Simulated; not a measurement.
# Ag3P2: a trial structure relaxed, part 2 of 2

Where does Ag3P2 go from the start given, Mg3P2 type (Pn-3m, No. 224)?

DFT PBE, scalar-relativistic, plane waves, PAW. The steps go on from the part before.

**4. A further run, with the input changed**

input.yaml

```yaml
crystal:
  lattice:
    - [5.9244977561, 0.0, 0.0]
    - [0.0, 5.9244977561, 0.0]
    - [0.0, 0.0, 5.9244977561]
  atoms:
    - { symbol: Ag, position: [0.0, 0.5, 0.5] }
    - { symbol: Ag, position: [0.0, 0.5, 0.0] }
    - { symbol: Ag, position: [0.5, 0.0, 0.5] }
    - { symbol: Ag, position: [0.0, 0.0, 0.5] }
    - { symbol: Ag, position: [0.5, 0.0, 0.0] }
    - { symbol: Ag, position: [0.5, 0.5, 0.0] }
    - { symbol: P, position: [0.25, 0.25, 0.25] }
    - { symbol: P, position: [0.25, 0.75, 0.75] }
    - { symbol: P, position: [0.75, 0.75, 0.25] }
    - { symbol: P, position: [0.75, 0.25, 0.75] }
kpoints:
  mp_grid: { grid: [6, 6, 6] }
hamiltonian:
  xc: pbe
scf:
  occupations: { method: gaussian, width: 0.1 }
output:
  forces: true
  eigenvalues: true
  stress: true
total_charge: -1
```

Started as:

```console
$ dft run input.yaml --threads 1 --pin off --max-ram 2560MiB --backend cpu --events-out ev --progress --plain --runs-dir out
```

What it wrote, cut to the lines that bear on the results:

```text
Warning: RAYON_NUM_THREADS=1 ignored (pool sized by the plan → 1); use --threads N
[...]
Pseudopotentials: kind: paw
Pseudopotential: Ag, paw, valence charge 19, recommended cutoff 420 eV (normal), Ag.paw
Pseudopotential: P, paw, valence charge 5, recommended cutoff 420 eV (normal), P.paw
Functional definition: PBE
[...]
Crystal: 10 atoms, lattice volume = 207.948 Å³
Basis set: ecut = 420 eV, 4067 PW (Γ), exchange–correlation on 80×80×80 points (8 copies of the dense FFT grid, shifted against one another)
Bands: 81, of which v1, the nominal top of the filled ones, is band 68 counted from 1 (67 counted from 0)
Symmetry: 48 space group operations
Space group: Pn-3m (ITA 224), of the structure as read, at distance tolerance 5.9e-5 Å
k-points: 20 of 216
[...]
SCF iter   1: F=—  HF=-48553.507688 eV  |F-HF|=—  |Δ(HF+E_count)|=         —  Δρ=5.00e-2  dr2=6.28e0  ethr=1.77e-3  ⟨swp⟩=6.2  Hψ=6357  notcnv=0  defer=13
[...]
SCF converged after 7 iterations
Free energy (F): -48551.988428 eV
[...]
E sigma→0 (E₀):  -48551.979119 eV
Entropy (-TS):   -0.018619 eV (-1.862 meV/atom)
Fermi energy:    10.454155 eV
[...]
--- Forces (eV/Å), atoms counted from 1 ---
  atom   1  Ag     0.00000000     0.00000000    -0.00000000
  atom   2  Ag     0.00000000     0.00000000    -0.00000000
  atom   3  Ag    -0.00000000     0.00000000     0.00000000
  atom   4  Ag    -0.00000000    -0.00000000     0.00000000
  atom   5  Ag     0.00000000    -0.00000000     0.00000000
  atom   6  Ag     0.00000000     0.00000000    -0.00000000
  atom   7  P      0.00000000     0.00000000     0.00000000
  atom   8  P      0.00000000    -0.00000000    -0.00000000
[...]
--- Stress (GPa, compression-positive) ---
        0.626635       0.000000       0.000000
       -0.000000       0.626635       0.000000
        0.000000       0.000000       0.626635
  P = ⅓ Tr σ = 0.6266 GPa (6.266 kbar)
--- Band table (eV; the first three rows and the last of 20) ---
[...]
```

It took 17 s on 1 thread of Arm Neoverse V2, shared host; peak memory 0.55 GiB.

**5. A look at that input**

The run converged and reported no error. Convergence says nothing about whether the input makes sense.

In the input, total_charge is -1. With this charge the calculation describes a differently charged system.

To undo it: delete total_charge (the default then holds).

| run | ending | energy change | pressure (GPa) | gap (eV) | force (eV/Å) | cycles | time |
| --- | --- | --- | --- | --- | --- | --- | --- |
| step 3 | converged | - | 0.0 | 0.00 | 0.00 | - | 78 s |
| altered | converged | not comparable | 0.6 | 0.00 | 0.00 | 7 | 17 s |

A change of charge puts the total energy on another scale; the pressure goes from 0.0 to 0.6 GPa. A charged periodic cell is neutralised by a uniform background, so its energy and pressure also depend on the cell's size.

**6. Results**

This closing draws on all 2 parts. Changes of volume or cell count from the first structure of part 1.

Formation energies count from the elements, computed with the same settings in runs not shown here.

| quantity | value |
| --- | --- |
| cell | a = 5.924 Å, b = 5.924 Å, c = 5.924 Å, α = 90.00°, β = 90.00°, γ = 90.00° |
| space group | Pn-3m (No. 224) |
| volume | 20.79 Å³/atom |
| gap on the mesh | none (metal) |
| formation energy from the elements | +0.369 eV/atom |

The space group stayed Pn-3m, and from the first guess the volume went from 21.36 to 20.79 Å³/atom. The formation energy of +0.37 eV/atom is positive, so the elements lie lower than this structure; another structure of the compound can lie lower.
